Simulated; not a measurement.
# Ti3S2: one candidate structure, part 2 of 4

Aim: relax Ti3S2 from this start, anti-corundum type (R-3c, No. 167), and see where it ends.

DFT PBE, scalar-relativistic, plane waves, PAW.

**3. Coarse relaxation**

The input, input.yaml:

```yaml
crystal:
  lattice:
    - [3.0245544148, 1.7462273056, 5.5051432342]
    - [-3.0245544148, 1.7462273056, 5.5051432342]
    - [0.0, -3.4924546112, 5.5051432342]
  atoms:
    - { symbol: Ti, position: [0.05625, 0.44375, 0.75] }
    - { symbol: Ti, position: [0.75, 0.05625, 0.44375] }
    - { symbol: Ti, position: [0.44375, 0.75, 0.05625] }
    - { symbol: Ti, position: [0.94375, 0.55625, 0.25] }
    - { symbol: Ti, position: [0.25, 0.94375, 0.55625] }
    - { symbol: Ti, position: [0.55625, 0.25, 0.94375] }
    - { symbol: S, position: [0.85218, 0.85218, 0.85218] }
    - { symbol: S, position: [0.64782, 0.64782, 0.64782] }
    - { symbol: S, position: [0.14782, 0.14782, 0.14782] }
    - { symbol: S, position: [0.35218, 0.35218, 0.35218] }
basis:
  ecutwfc: 420
kpoints:
  mp_grid: { grid: [3, 3, 3] }
hamiltonian:
  xc: pbe
scf:
  occupations: { method: gaussian, width: 0.1 }
  lower_state_search: "off"
output:
  forces: true
  stress: true
  eigenvalues: true
relax:
  adjacent_minimum: "off"
  f_tol: 0.04
  max_steps: 70
  cell: { stress_tol: 0.4 }
```

Launch:

```
$ dft run input.yaml --threads 1 --pin off --max-ram 2560MiB --backend cpu --events-out ev --progress --plain --runs-dir out
```

What it wrote:

```text
Warning: RAYON_NUM_THREADS=1 ignored (pool sized by the plan → 1); use --threads N
Engine: dft, aarch64-unknown-linux-gnu
Pseudopotentials: kind: paw
Pseudopotential: Ti, paw, valence charge 12, recommended cutoff 420 eV (normal), Ti.paw
Pseudopotential: S, paw, valence charge 6, recommended cutoff 420 eV (normal), S.paw
Functional definition: PBE
  parameter kappa = 0.804
  parameter beta = 0.06672455060314922
  exchange = pbe_x(kappa = kappa, mu = beta*pi^2/3)
  correlation = pbe_c(beta = beta)
Crystal: 10 atoms, lattice volume = 174.454 Å³
Basis set: ecut = 420 eV, 3373 PW (Γ), exchange–correlation on 90×90×90 points (8 copies of the dense FFT grid, shifted against one another)
Bands: 58, of which v1, the nominal top of the filled ones, is band 48 counted from 1 (47 counted from 0)
Symmetry: 12 space group operations
Space group: R-3c (ITA 167), of the structure as read, at distance tolerance 5.6e-5 Å
k-points: 6 of 27
Non-local potential: Ti, projectors of the file, l = 0: 3, l = 1: 2, l = 2: 3, l = 3: 1
Non-local potential: S, projectors of the file, l = 0: 2, l = 1: 2, l = 2: 2
PAW form: soft (Blöchl's): semilocal exchange-correlation on the pseudo side does not see the compensation charge
PAW one-centre angular grid: Ti, 590 points (default); XC on 64 Gauss nodes
PAW one-centre angular grid: S, 110 points (default); XC on 64 Gauss nodes
Initial density: superposition of atomic densities (neutral atoms: chi_scale 0, normalization atom), corrected by the library's trained network
Initial wavefunctions: pseudopotential atomic-orbital guess
Functional: x = pbe(κ = 0.804, μ = 0.2195149727645171), c = pbe(β = 0.06672455060314922)
SCF iter   1: F=—  HF=-18615.988485 eV  |F-HF|=—  |Δ(HF+E_count)|=         —  Δρ=7.69e-3  dr2=5.35e-2  ethr=1.77e-3  ⟨swp⟩=6.5  Hψ=1401  notcnv=0
preconditioner: auto → Kerker (q_TF=auto, 2.470 Å⁻¹)  [metal: Δε(μ)=0.066 eV  Ē_g=6.381 eV  σ=0.100 eV  W_gap=0.35  n_scr=52 (ndim 8)  ℏωp=19.5 eV  f_vac=0.000  D(μ)=12.14/eV (n_scr^D=132)]
SCF iter   2: F=—  HF=-18615.976911 eV  |F-HF|=—  |Δ(HF+E_count)|=   1.16e-2  Δρ=4.14e-3  dr2=1.81e-2  ethr=5.57e-5  ⟨swp⟩=1.8  Hψ=433  notcnv=0
SCF iter   3: F=—  HF=-18615.976808 eV  |F-HF|=—  |Δ(HF+E_count)|=   1.03e-4  Δρ=9.04e-4  dr2=1.97e-3  ethr=1.89e-5  ⟨swp⟩=2.0  Hψ=385  notcnv=0
SCF iter   4: F=—  HF=-18615.976575 eV  |F-HF|=—  |Δ(HF+E_count)|=   2.33e-4  Δρ=3.50e-4  dr2=3.70e-4  ethr=2.06e-6  ⟨swp⟩=2.8  Hψ=567  notcnv=0
SCF iter   5: F=—  HF=-18615.976495 eV  |F-HF|=—  |Δ(HF+E_count)|=   8.02e-5  Δρ=1.33e-4  dr2=4.08e-5  ethr=3.85e-7  ⟨swp⟩=2.0  Hψ=463  notcnv=0
SCF iter   6: F=—  HF=-18615.976518 eV  |F-HF|=—  |Δ(HF+E_count)|=   2.31e-5  Δρ=3.54e-5  dr2=2.07e-6  ethr=4.25e-8  ⟨swp⟩=2.0  Hψ=453  notcnv=0
SCF iter   7: F=—  HF=-18615.976519 eV  |F-HF|=—  |Δ(HF+E_count)|=   2.80e-7  Δρ=1.02e-5  dr2=2.15e-7  ethr=2.16e-9  ⟨swp⟩=2.7  Hψ=582  notcnv=0
SCF iter   8: F=-18615.976519 eV  HF=-18615.976519 eV  |F-HF|=3.60e-10  |Δ(HF+E_count)|=   2.30e-8  Δρ=3.31e-6  dr2=1.82e-8  ethr=1.04e-10  ⟨swp⟩=11.3  Hψ=1287  notcnv=0
SCF 1 converged in 8 iterations: F = -18615.976519 eV  dr2 = 1.82e-8
relax step   1: F+E_penalty+E_count = -18615.97651861 eV  Δ(F+E_penalty+E_count) = +0.000e0 eV  max|allowed force component| = 8.604e-1 eV/Å  Δτ_max = 0.0000 Å  P = -5.650 GPa  Ω = 174.454 Å³  (8 SCF iters, dr2 threshold 1.00e-7 eV, accepted)
Crystal: 10 atoms, lattice volume = 166.022 Å³
Basis set: ecut = 420 eV, 3251 PW (Γ), exchange–correlation on 90×90×90 points (8 copies of the dense FFT grid, shifted against one another)
Initial density: handed on by an earlier stage of this run
Initial wavefunctions: those handed on with the density
iter 1 solved again at ethr=3.77e-5 eV; its pass at ethr=3.10e-3 eV (dr2=3.62e-2 eV) is discarded
SCF iter   1: F=—  HF=-18616.276931 eV  |F-HF|=—  |Δ(HF+E_count)|=         —  Δρ=5.09e-3  dr2=3.64e-2  ethr=3.77e-5  ⟨swp⟩=1.8  Hψ=1911  notcnv=0
preconditioner: auto → Kerker (q_TF=auto, 2.490 Å⁻¹)  [metal: Δε(μ)=0.087 eV  Ē_g=6.522 eV  σ=0.100 eV  W_gap=0.45  n_scr=52 (ndim 8)  ℏωp=20.0 eV  f_vac=0.000  D(μ)=10.05/eV (n_scr^D=112)]
SCF iter   2: F=—  HF=-18616.270918 eV  |F-HF|=—  |Δ(HF+E_count)|=   6.01e-3  Δρ=2.83e-3  dr2=1.23e-2  ethr=3.77e-5  ⟨swp⟩=2.0  Hψ=379  notcnv=0
SCF iter   3: F=—  HF=-18616.268504 eV  |F-HF|=—  |Δ(HF+E_count)|=   2.41e-3  Δρ=6.88e-4  dr2=1.00e-3  ethr=1.28e-5  ⟨swp⟩=2.0  Hψ=469  notcnv=0
SCF iter   4: F=—  HF=-18616.268261 eV  |F-HF|=—  |Δ(HF+E_count)|=   2.43e-4  Δρ=2.11e-4  dr2=8.40e-5  ethr=1.04e-6  ⟨swp⟩=2.2  Hψ=495  notcnv=0
SCF iter   5: F=—  HF=-18616.268277 eV  |F-HF|=—  |Δ(HF+E_count)|=   1.57e-5  Δρ=5.96e-5  dr2=7.69e-6  ethr=8.75e-8  ⟨swp⟩=2.0  Hψ=469  notcnv=0
SCF iter   6: F=-18616.268276 eV  HF=-18616.268276 eV  |F-HF|=1.60e-7  |Δ(HF+E_count)|=   8.02e-7  Δρ=1.38e-5  dr2=5.21e-7  ethr=1.04e-9  ⟨swp⟩=8.7  Hψ=1430  notcnv=0
SCF 2 converged in 6 iterations: F = -18616.268276 eV  dr2 = 5.21e-7
relax step   2: F+E_penalty+E_count = -18616.26827589 eV  Δ(F+E_penalty+E_count) = -2.918e-1 eV  max|allowed force component| = 1.990e-1 eV/Å  Δτ_max = 0.0624 Å  P = -0.685 GPa  Ω = 166.022 Å³  energy of the carried Pulay correction = +8.374e-4 eV  (6 SCF iters, dr2 threshold 1.00e-6 eV, accepted)
Crystal: 10 atoms, lattice volume = 164.784 Å³
Basis set: ecut = 420 eV, 3233 PW (Γ), exchange–correlation on 90×90×90 points (8 copies of the dense FFT grid, shifted against one another)
iter 1 solved again at ethr=5.84e-6 eV; its pass at ethr=3.10e-3 eV (dr2=5.60e-3 eV) is discarded
SCF iter   1: F=—  HF=-18616.295758 eV  |F-HF|=—  |Δ(HF+E_count)|=         —  Δρ=1.91e-3  dr2=5.56e-3  ethr=5.84e-6  ⟨swp⟩=2.3  Hψ=1957  notcnv=0
preconditioner: auto → Kerker (q_TF=auto, 2.493 Å⁻¹)  [metal: Δε(μ)=0.073 eV  Ē_g=6.552 eV  σ=0.100 eV  W_gap=0.39  n_scr=52 (ndim 8)  ℏωp=20.0 eV  f_vac=0.000  D(μ)=10.23/eV (n_scr^D=118)]
SCF iter   2: F=—  HF=-18616.294840 eV  |F-HF|=—  |Δ(HF+E_count)|=   9.18e-4  Δρ=1.08e-3  dr2=1.96e-3  ethr=5.79e-6  ⟨swp⟩=1.3  Hψ=361  notcnv=0
SCF iter   3: F=—  HF=-18616.294399 eV  |F-HF|=—  |Δ(HF+E_count)|=   4.41e-4  Δρ=2.69e-4  dr2=1.56e-4  ethr=2.04e-6  ⟨swp⟩=2.2  Hψ=496  notcnv=0
SCF iter   4: F=—  HF=-18616.294403 eV  |F-HF|=—  |Δ(HF+E_count)|=   3.49e-6  Δρ=8.93e-5  dr2=1.08e-5  ethr=1.63e-7  ⟨swp⟩=2.8  Hψ=607  notcnv=0
iter 5 did not close the SCF: its close was put off for the readings that it lacked (scf_convergence_deferred on its scf_iter line)
SCF iter   5: F=-18616.294403 eV  HF=-18616.294403 eV  |F-HF|=3.62e-8  |Δ(HF+E_count)|=   8.83e-7  Δρ=2.33e-5  dr2=7.26e-7  ethr=1.12e-8  ⟨swp⟩=2.7  Hψ=507  notcnv=0
SCF iter   6: F=-18616.294404 eV  HF=-18616.294404 eV  |F-HF|=5.63e-9  |Δ(HF+E_count)|=   1.44e-7  Δρ=4.30e-6  dr2=4.43e-8  ethr=7.56e-10  ⟨swp⟩=3.8  Hψ=1406  notcnv=0
SCF 3 converged in 6 iterations: F = -18616.294404 eV  dr2 = 4.43e-8
relax step   3: F+E_penalty+E_count = -18616.29440355 eV  Δ(F+E_penalty+E_count) = -2.613e-2 eV  max|allowed force component| = 5.411e-2 eV/Å  Δτ_max = 0.0230 Å  P = +0.386 GPa  Ω = 164.784 Å³  energy of the carried Pulay correction = +9.639e-4 eV  (6 SCF iters, dr2 threshold 1.00e-6 eV, accepted)
Crystal: 10 atoms, lattice volume = 165.123 Å³
Basis set: ecut = 420 eV, 3241 PW (Γ), exchange–correlation on 90×90×90 points (8 copies of the dense FFT grid, shifted against one another)
iter 1 solved again at ethr=1.05e-5 eV; its pass at ethr=3.10e-3 eV (dr2=1.00e-2 eV) is discarded
SCF iter   1: F=—  HF=-18616.304025 eV  |F-HF|=—  |Δ(HF+E_count)|=         —  Δρ=1.90e-3  dr2=1.01e-2  ethr=1.05e-5  ⟨swp⟩=2.3  Hψ=1790  notcnv=0
preconditioner: auto → Kerker (q_TF=auto, 2.492 Å⁻¹)  [metal: Δε(μ)=0.050 eV  Ē_g=6.538 eV  σ=0.100 eV  W_gap=0.26  n_scr=52 (ndim 8)  ℏωp=20.0 eV  f_vac=0.000  D(μ)=9.66/eV (n_scr^D=88)]
SCF iter   2: F=—  HF=-18616.302267 eV  |F-HF|=—  |Δ(HF+E_count)|=   1.76e-3  Δρ=1.07e-3  dr2=3.79e-3  ethr=1.05e-5  ⟨swp⟩=1.3  Hψ=354  notcnv=0
SCF iter   3: F=—  HF=-18616.301222 eV  |F-HF|=—  |Δ(HF+E_count)|=   1.05e-3  Δρ=2.64e-4  dr2=2.41e-4  ethr=3.94e-6  ⟨swp⟩=2.0  Hψ=475  notcnv=0
SCF iter   4: F=—  HF=-18616.301187 eV  |F-HF|=—  |Δ(HF+E_count)|=   3.46e-5  Δρ=1.26e-4  dr2=3.89e-5  ethr=2.51e-7  ⟨swp⟩=2.0  Hψ=468  notcnv=0
SCF iter   5: F=—  HF=-18616.301179 eV  |F-HF|=—  |Δ(HF+E_count)|=   8.74e-6  Δρ=2.79e-5  dr2=1.50e-6  ethr=4.05e-8  ⟨swp⟩=2.0  Hψ=472  notcnv=0
SCF iter   6: F=-18616.301179 eV  HF=-18616.301179 eV  |F-HF|=2.08e-8  |Δ(HF+E_count)|=   4.87e-8  Δρ=8.55e-6  dr2=1.39e-7  ethr=1.04e-9  ⟨swp⟩=7.2  Hψ=1362  notcnv=0
SCF 4 converged in 6 iterations: F = -18616.301179 eV  dr2 = 1.39e-7
relax step   4: F+E_penalty+E_count = -18616.30117863 eV  Δ(F+E_penalty+E_count) = -6.775e-3 eV  max|allowed force component| = 2.597e-2 eV/Å  Δτ_max = 0.0231 Å  P = +0.081 GPa  Ω = 165.123 Å³  energy of the carried Pulay correction = +9.292e-4 eV  (6 SCF iters, dr2 threshold 1.00e-6 eV, accepted)
Initial wavefunctions: pseudopotential atomic-orbital guess (no wavefunctions were taken with the density)
iter 1 solved again at ethr=4.00e-8 eV; its pass at ethr=3.10e-3 eV (dr2=3.84e-5 eV) is discarded
SCF iter   1: F=—  HF=-18616.300117 eV  |F-HF|=—  |Δ(HF+E_count)|=         —  Δρ=5.12e-5  dr2=6.84e-7  ethr=4.00e-8  ⟨swp⟩=4.8  Hψ=2358  notcnv=0
preconditioner: auto → Kerker (q_TF=auto, 2.492 Å⁻¹)  [metal: Δε(μ)=0.048 eV  Ē_g=6.537 eV  σ=0.100 eV  W_gap=0.25  n_scr=52 (ndim 8)  ℏωp=20.0 eV  f_vac=0.000  D(μ)=9.67/eV (n_scr^D=88)]
SCF iter   2: F=—  HF=-18616.300140 eV  |F-HF|=—  |Δ(HF+E_count)|=   2.30e-5  Δρ=2.67e-5  dr2=2.50e-7  ethr=7.13e-10  ⟨swp⟩=2.0  Hψ=628  notcnv=0
SCF iter   3: F=—  HF=-18616.300140 eV  |F-HF|=—  |Δ(HF+E_count)|=   2.09e-7  Δρ=6.20e-6  dr2=3.27e-8  ethr=2.61e-10  ⟨swp⟩=2.0  Hψ=429  notcnv=0
SCF iter   4: F=—  HF=-18616.300140 eV  |F-HF|=—  |Δ(HF+E_count)|=   7.69e-9  Δρ=1.58e-6  dr2=7.30e-9  ethr=3.41e-11  ⟨swp⟩=2.8  Hψ=641  notcnv=0
iter 5 did not close the SCF: its close was put off for the readings that it lacked (scf_convergence_deferred on its scf_iter line)
SCF iter   5: F=-18616.300140 eV  HF=-18616.300140 eV  |F-HF|=7.28e-11  |Δ(HF+E_count)|=  6.66e-10  Δρ=4.17e-7  dr2=3.65e-10  ethr=7.60e-12  ⟨swp⟩=2.0  Hψ=401  notcnv=0
SCF iter   6: F=-18616.300140 eV  HF=-18616.300140 eV  |F-HF|=1.82e-11  |Δ(HF+E_count)|=  2.55e-11  Δρ=1.12e-7  dr2=3.44e-11  ethr=1.00e-12  ⟨swp⟩=3.0  Hψ=920  notcnv=0
SCF 5 converged in 6 iterations: F = -18616.300140 eV  dr2 = 3.44e-11
relax step   5: F+E_penalty+E_count = -18616.30014034 eV  Δ(F+E_penalty+E_count) = +1.038e-3 eV  max|allowed force component| = 2.596e-2 eV/Å  Δτ_max = 0.0000 Å  P = +0.088 GPa  Ω = 165.123 Å³  stress off target by 1.99e-1 GPa  SCF on the basis re-selected at this cell (its energy is not comparable with the rows above)  (6 SCF iters)
basis re-selected at this cell: Δ(F+E_penalty+E_count) = +1.038e-3 eV, ΔP = +0.006 GPa vs the last step (what re-selecting the basis moved, of the pressure what is left beyond the Pulay correction that the steps carried, after the strain that the cell walked since its last selection, with what the two solves' SCF thresholds leave and, on support functions, any second-order correction that the steps lacked; it is no measure of the basis error at this ecutwfc). This SCF's stress stands 1.99e-1 GPa from its target on what of the cell is left free (relax.cell.stress_tol is 4.00e-1 GPa) and its largest allowed force component is 2.60e-2 eV/Å (relax.f_tol is 4.00e-2 eV/Å): within both
SCF converged after 6 iterations
Free energy (F): -18616.300140 eV
Harris-Foulkes:  -18616.300140 eV  (|F-HF|=1.82e-11)
Internal energy: -18616.251799 eV  (E = F + TS)
E sigma→0 (E₀):  -18616.275970 eV
Entropy (-TS):   -0.048341 eV (-4.834 meV/atom)
Fermi energy:    12.684248 eV
--- Per-component energies (eV) ---
  E_band       = -951.325888
  E_kinetic    = 2086.656069
  E_local      = -5958.540709  (includes V_loc(G=0)·N_el)
  E_nonlocal   = 165.965375
  E_hartree    = 2449.786857
  E_xc         = -982.097627
  E_vxc        = -1093.954694  (∫ρ·V_xc dr)
  E_paw        = -8691.251286  (= ΣΔE_a)
  E_vpaw       = -1051.026839  (= ΣTr[D̂ρ^β])
  E_aug_tail   = 0.000762  (compensation charges beyond the density's cutoff)
  E_ewald      = -7686.771240
  E_smearing   = -0.048341  (= −TS)
  E_closure    = 0.000000  (closes the sum)
  Σ components = -18616.300140   (vs F -18616.300140, Δ=0.00e0)
--- Forces (eV/Å), atoms counted from 1 ---
  atom   1  Ti     0.02596188     0.00000000    -0.00000000
  atom   2  Ti    -0.01298094     0.02248365    -0.00000000
  atom   3  Ti    -0.01298094    -0.02248365     0.00000000
  atom   4  Ti    -0.02596188    -0.00000000     0.00000000
  atom   5  Ti     0.01298094    -0.02248365     0.00000000
  atom   6  Ti     0.01298094     0.02248365    -0.00000000
  atom   7  S      0.00000000    -0.00000000     0.02413701
  atom   8  S      0.00000000    -0.00000000    -0.02413701
  atom   9  S     -0.00000000    -0.00000000    -0.02413701
  atom  10  S     -0.00000000     0.00000000     0.02413701
  max |Σ_I F_I| component: 1.16e-17 eV/Å
--- Stress (GPa, compression-positive) ---
        0.032319       0.000000      -0.000000
        0.000000       0.032319      -0.000000
       -0.000000      -0.000000       0.198965
  P = ⅓ Tr σ = 0.0879 GPa (0.879 kbar)
--- Band table (eV; the first three rows and the last of 6) ---
  k-point 0: bands = ["-44.5821", "-44.5582", "-44.5556", "-44.5556", "-44.5514", "-44.5514", "-21.1006", "-21.0367", "-21.0317", "-21.0317", "-20.9759", "-20.9088", "-20.9078", "-20.9078", "-20.9049", "-20.9049", "-20.8708", "-20.8708", "-20.7833", "-20.7476", "-20.7476", "-20.7356", "-20.7275", "-20.7275", "-3.1029", "-1.8687", "-1.7393", "-1.6991", "5.2362", "5.7659", "5.7659", "6.5328", "6.9238", "6.9238", "7.0068", "7.0068", "7.7686", "7.7686", "7.7992", "8.3225", "10.9524", "11.6063", "11.6063", "11.9751", "12.0605", "12.0929", "12.0929", "12.3546", "12.3546", "12.4376", "12.4376", "13.1091", "13.2655", "13.2655", "13.7273", "13.7273", "14.2943", "14.2943"]
  k-point 1: bands = ["-44.5755", "-44.5631", "-44.5555", "-44.5547", "-44.5534", "-44.5521", "-21.0755", "-21.0486", "-21.0476", "-20.9948", "-20.9721", "-20.9387", "-20.9039", "-20.9031", "-20.8966", "-20.8895", "-20.8867", "-20.8765", "-20.7803", "-20.7741", "-20.7436", "-20.7342", "-20.7295", "-20.7282", "-2.7647", "-2.1293", "-1.8057", "-1.7762", "5.6338", "5.9135", "5.9639", "6.2393", "6.3314", "6.5719", "7.1855", "7.4173", "7.6737", "7.7585", "7.9473", "8.0923", "10.9429", "11.0582", "11.0623", "11.5057", "11.9454", "12.1256", "12.4699", "12.6458", "12.6595", "13.0231", "13.0574", "13.1389", "13.2741", "13.4195", "13.8542", "13.9834", "14.1155", "14.2349"]
  k-point 2: bands = ["-44.5740", "-44.5604", "-44.5583", "-44.5566", "-44.5545", "-44.5506", "-21.0645", "-21.0524", "-21.0162", "-20.9856", "-20.9822", "-20.9408", "-20.9345", "-20.9101", "-20.9053", "-20.8930", "-20.8854", "-20.8665", "-20.7729", "-20.7615", "-20.7512", "-20.7433", "-20.7362", "-20.7227", "-2.7057", "-2.0332", "-1.8976", "-1.8460", "5.4583", "5.5544", "6.0815", "6.4733", "6.5853", "6.8261", "6.9034", "7.5395", "7.5926", "7.7458", "8.0076", "8.0297", "10.6945", "11.3745", "11.4160", "11.4391", "11.5502", "11.8389", "12.2227", "12.4941", "12.9817", "13.0573", "13.1882", "13.2016", "13.4336", "13.5657", "13.8006", "14.1364", "14.2097", "14.2418"]
  k-point 5: bands = ["-44.5680", "-44.5666", "-44.5593", "-44.5571", "-44.5520", "-44.5514", "-21.0461", "-21.0284", "-21.0114", "-21.0110", "-20.9824", "-20.9404", "-20.9353", "-20.9286", "-20.8987", "-20.8956", "-20.8851", "-20.8705", "-20.7691", "-20.7675", "-20.7468", "-20.7400", "-20.7382", "-20.7301", "-2.4082", "-2.3363", "-1.9256", "-1.8406", "5.5362", "5.8245", "6.0287", "6.1745", "6.6266", "6.8844", "7.1889", "7.4387", "7.4824", "7.7447", "7.7699", "7.9400", "10.8125", "11.0183", "11.1890", "11.5569", "11.6557", "11.8939", "12.5963", "12.7314", "12.8419", "13.1373", "13.3912", "13.4585", "13.5249", "13.5382", "13.7096", "13.9485", "14.1896", "14.3134"]
--- Relaxed structure (4 steps of the walk, 4 accepted, 1 SCFs on fresh bases) ---
  F+E_penalty+E_count = -18616.30014034 eV   max|allowed force component| = 2.596e-2 eV/Å   (the final SCF, on the basis selected at the relaxed cell)
  cell:  # Å, volume = 165.1233 Å³
    - [2.963268857005302, 1.7108440722732459, 5.428446515236987]
    - [-2.963268857005302, 1.7108440722732459, 5.428446515236987]
    - [6.966488034483234e-18, -3.4216881445464917, 5.428446515236987]
  atoms:
    - { symbol: Ti, position: [0.0624850712964633, 0.43751492870353664, 0.75] }
    - { symbol: Ti, position: [0.75, 0.06248507129646319, 0.43751492870353664] }
    - { symbol: Ti, position: [0.43751492870353664, 0.75, 0.062485071296463246] }
    - { symbol: Ti, position: [0.9375149287035366, 0.5624850712964633, 0.24999999999999994] }
    - { symbol: Ti, position: [0.24999999999999978, 0.9375149287035366, 0.5624850712964631] }
    - { symbol: Ti, position: [0.5624850712964633, 0.2499999999999999, 0.9375149287035367] }
    - { symbol: S, position: [0.8456151108306442, 0.8456151108306442, 0.8456151108306442] }
    - { symbol: S, position: [0.6543848891693556, 0.6543848891693556, 0.6543848891693556] }
    - { symbol: S, position: [0.15438488916935564, 0.15438488916935564, 0.15438488916935564] }
    - { symbol: S, position: [0.34561511083064433, 0.34561511083064433, 0.34561511083064433] }
```

Run time: 29 s. Hardware: 1 thread of Arm Neoverse V1, shared host; peak memory 0.43 GiB.

The steps of the relaxation:

| step | E - E(step 1) (eV/cell) | largest force component (eV/Å) | pressure (GPa) | volume (Å³) |
| --- | --- | --- | --- | --- |
| 1 | 0.0000 | 0.8604 | -5.65 | 174.45 |
| 2 | -0.2918 | 0.1990 | -0.69 | 166.02 |
| 3 | -0.3179 | 0.0541 | 0.39 | 164.78 |
| 4 | -0.3247 | 0.0260 | 0.08 | 165.12 |
| 5 | -0.3236 | 0.0260 | 0.09 | 165.12 |

Step 1 is the start. Step 5 repeats the geometry before it on a plane-wave basis chosen anew for that cell, so its energy need not be comparable with the rows above.

Lengths and angles in the start's conventional setting:

|  | before | after | change |
| --- | --- | --- | --- |
| a (Å) | 6.049 | 5.927 | -2.0 % |
| b (Å) | 6.049 | 5.927 | -2.0 % |
| c (Å) | 16.515 | 16.285 | -1.4 % |
| volume (Å³/atom) | 17.45 | 16.51 | -5.3 % |
| shortest distance (Å) | 2.357 | 2.345 | -0.5 % |
| space group (0.01 Å) | R-3c | R-3c | same |

The run keeps the 12 symmetry operations of the start, so it could not have lowered the symmetry.

[end of part 2 of 4]
